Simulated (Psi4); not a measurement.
# CH6AlNO (SMILES [CH3][Al]([NH2])[OH]): HSE06/6-31G(d) (spherical functions)

Aim: the vertical ionisation energy of CH6AlNO at HSE06/6-31G* (spherical functions), from 2 runs. 

The calculation is run with Psi4 1.11.

2 further runs of the same task are left out: 2 set aside as unsound or not needed.

## 1. The system as given

CH6AlNO: 10 atoms, total charge 0, spin state singlet. As SMILES, `[CH3][Al]([NH2])[OH]`. The shape is that of a PBE0-D4/def2-TZVP optimisation. This is one conformer, not always the lowest.

Bond lengths: C1–Al2 1.941 Å, Al2–N3 1.771 Å, Al2–O4 1.701 Å, C1–H5 1.094 Å, C1–H6 1.094 Å, C1–H7 1.093 Å, N3–H8 1.007 Å, N3–H9 1.006 Å, O4–H10 0.955 Å. Some angles: C1–Al2–N3 121.8°, C1–Al2–O4 118.1°, N3–Al2–O4 120.1°, Al2–C1–H5 111.0°, Al2–C1–H6 110.9°, Al2–C1–H7 112.4°, Al2–N3–H8 123.8°, Al2–N3–H9 126.3°, Al2–O4–H10 124.7°, H5–C1–H6 106.7°.

## 2. A single-point energy at HSE06/6-31G(d) (spherical functions)

job.in reads:

```
memory 2200 MB

molecule mol {
  0 1
  C
  Al 1 R2
  N 2 R3 1 A3
  O 2 R4 3 A4 1 D4
  H 1 R5 2 A5 4 D5
  H 1 R6 5 A6 2 D6
  H 1 R7 5 A7 6 D7
  H 3 R8 2 A8 4 D8
  H 3 R9 8 A9 2 D9
  H 4 R10 2 A10 3 D10

  R2 = 1.94054
  R3 = 1.770936
  A3 = 121.77729
  R4 = 1.700709
  A4 = 120.13547
  D4 = 179.84048
  R5 = 1.093685
  A5 = 110.95664
  D5 = 54.93087
  R6 = 1.093892
  A6 = 106.70331
  D6 = 120.96385
  R7 = 1.092768
  A7 = 107.89139
  D7 = 115.5064
  R8 = 1.006985
  A8 = 123.81596
  D8 = -179.92181
  R9 = 1.006483
  A9 = 109.89386
  D9 = 179.91628
  R10 = 0.954513
  A10 = 124.70489
  D10 = -0.36498
  symmetry c1
  no_reorient
  no_com
}

set basis 6-31G*
set puream true
set e_convergence 1e-09
set d_convergence 1e-08
set scf_type pk
set dft_radial_points 99
set dft_spherical_points 590

e_tot, wfn = energy('hse06', return_wfn=True)
oeprop(wfn, 'MAYER_INDICES', 'QUADRUPOLE', 'LOWDIN_CHARGES')
```

Started as:

```
$ psi4 -i job.in -o job.out -n 1
```

job.out:

```text
[...]
  Running in c1 symmetry.
[...]
  Nuclear repulsion =  157.806073312178654
[...]
  Multiplicity = 1
[...]
  Nalpha       = 20
  Nbeta        = 20
[...]
    Number of basis functions: 72
[...]
   @RKS iter   1:  -413.28624379528571   -2.78878e-01   1.64240e-02 ADIIS/DIIS
[...]
   @RKS iter  11:  -413.90620394729251   -1.59162e-12   4.85011e-09 DIIS
[...]
    Orbital Energies [Eh]
    ---------------------
    Doubly Occupied:
       1A    -56.110221     2A    -19.166394     3A    -14.334067
       4A    -10.172776     5A     -4.132577     6A     -2.665741
       7A     -2.661256     8A     -2.659136     9A     -0.961616
      10A     -0.820931    11A     -0.670552    12A     -0.482187
      13A     -0.465230    14A     -0.406283    15A     -0.378353
      16A     -0.376010    17A     -0.308921    18A     -0.297799
      19A     -0.284220    20A     -0.239103
[...]
  @RKS Final Energy:  -413.90620394729251
   => Energetics <=
    Nuclear Repulsion Energy =            157.8060733121786541
    One-Electron Energy =                -885.1201835830036089
    Two-Electron Energy =                 345.6110372513106768
    DFT Exchange-Correlation Energy =     -32.2031309277782825
    Empirical Dispersion Energy =           0.0000000000000000
    VV10 Nonlocal Energy =                  0.0000000000000000
    Total Energy =                       -413.9062039472925107
[...]
 Multipole Moments:
 ------------------------------------------------------------------------------------
     Multipole            Electronic (a.u.)      Nuclear  (a.u.)        Total (a.u.)
 ------------------------------------------------------------------------------------
 L = 1.  Multiply by 2.5417464519 to convert [e a0] to [Debye]
 Dipole X            :          0.0068125           -0.0115845           -0.0047720
 Dipole Y            :          1.6166012           -2.2361443           -0.6195431
 Dipole Z            :          3.1469124           -2.6250580            0.5218545
 Magnitude           :                                                    0.8100546
 L = 2.  Multiply by 1.3450342976 to convert [e a0^2] to [Debye ang]
 Quadrupole XX       :        -28.4314028            5.5006597          -22.9307431
 Quadrupole XY       :          0.2386134           -0.2490135           -0.0104001
[...]
```

Run time: 31 s. Hardware: 1 thread of Intel Xeon 6975P-C (Granite Rapids), shared host; peak memory 1.2 GiB.

## 3. The doublet cation, same level

ch6alno.xyz reads:

```xyz
10
CH6AlNO
C     -1.256300     1.059400    -0.079900
Al     0.360100    -0.011800    -0.153900
N      0.497500    -1.553400     0.706800
O      1.665800     0.571500    -1.074400
H     -1.627800     1.276900    -1.085300
H     -1.064700     2.023600     0.399900
H     -2.058000     0.565600     0.474700
H     -0.239800    -1.950800     1.265800
H      1.301300    -2.159000     0.719500
H      2.504900     0.126700    -1.170100
```

run_ase.py reads:

```python
import numpy as np
from ase.calculators.psi4 import Psi4
from ase.io import read

atoms = read('ch6alno.xyz')
calc = Psi4(atoms=atoms, method='hse06', basis='6-31G*', memory='2200MB', num_threads=1, charge=1, multiplicity=2, label='calc', reference='uks')
calc.psi4.set_options({'puream': True, 'e_convergence': 1e-09, 'd_convergence': 1e-08, 'scf_type': 'pk', 'dft_radial_points': 99, 'dft_spherical_points': 590, 'maxiter': 100})
atoms.calc = calc

print(f'energy: {atoms.get_potential_energy():.6f} eV')
```

Started as:

```
$ python run_ase.py
```

calc.dat:

```text
[...]
  Running in c1 symmetry.
[...]
  Nuclear repulsion =  157.806078875420610
[...]
  Multiplicity = 2
[...]
  Nalpha       = 20
  Nbeta        = 19
[...]
    Number of basis functions: 72
[...]
   @UKS iter   1:  -413.13129086128203   -1.23925e-01   1.33846e-02 DIIS/ADIIS
[...]
   @UKS iter  18:  -413.56054553298998   -1.02887e-11   9.34341e-09 DIIS
[...]
   @S^2 Observed:                7.592317773E-01
[...]
    Orbital Energies [Eh]
    ---------------------
    Alpha Occupied:
       1A    -56.354162     2A    -19.403601     3A    -14.710969
       4A    -10.348205     5A     -4.377202     6A     -2.909658
       7A     -2.907039     8A     -2.902283     9A     -1.194871
      10A     -1.184401    11A     -0.842189    12A     -0.797503
      13A     -0.741592    14A     -0.695150    15A     -0.640097
      16A     -0.546561    17A     -0.545888    18A     -0.538244
      19A     -0.529295    20A     -0.476125
    Alpha Virtual:
      21A     -0.208858    22A     -0.191490    23A     -0.137076
      24A     -0.114803    25A     -0.103195    26A     -0.055676
[...]
  @UKS Final Energy:  -413.56054553298998
   => Energetics <=
    Nuclear Repulsion Energy =            157.8060788754206101
    One-Electron Energy =                -875.3178152833559125
    Two-Electron Energy =                 335.8829424972847164
    DFT Exchange-Correlation Energy =     -31.9317516223393518
    Empirical Dispersion Energy =           0.0000000000000000
    VV10 Nonlocal Energy =                  0.0000000000000000
    Total Energy =                       -413.5605455329899769
[...]
 Multipole Moments:
 ------------------------------------------------------------------------------------
     Multipole            Electronic (a.u.)      Nuclear  (a.u.)        Total (a.u.)
 ------------------------------------------------------------------------------------
 L = 1.  Multiply by 2.5417464519 to convert [e a0] to [Debye]
 Dipole X            :          3.5979205           -3.1322418            0.4656787
 Dipole Y            :         -2.2371944           -0.0705135           -2.3077079
 Dipole Z            :         -0.2620289            1.4406581            1.1786293
 Magnitude           :                                                    2.6327817
[...]
```

Standard output:

```text
energy: -11253.555649 eV
```

Run time: 53 s. Hardware: 1 thread of Intel Xeon 6975P-C (Granite Rapids), shared host; peak memory 1.3 GiB.

## 4. Outcome

At HSE06/6-31G* (spherical functions):

| quantity | value |
| --- | --- |
| singlet CH6AlNO: total energy | -413.90620 Eh |
| singlet CH6AlNO: dipole moment | 2.06 D |
| singlet CH6AlNO: HOMO energy | -6.51 eV |
| singlet CH6AlNO: LUMO energy | 0.23 eV |
| singlet CH6AlNO: HOMO–LUMO gap | 6.73 eV |
| doublet cation: total energy | -413.56055 Eh |
| doublet cation: HOMO energy (highest over α and β) | -12.94 eV |
| doublet cation: LUMO energy (lowest over α and β) | -12.22 eV |
| doublet cation: ⟨S²⟩ | 0.759 |
| vertical ionisation energy (to the doublet cation) | 9.406 eV |

In words: The vertical ionisation energy comes to 9.41 eV (217 kcal/mol). −ε(HOMO) before ionisation, 6.51 eV, is 2.90 eV below this ionisation energy.
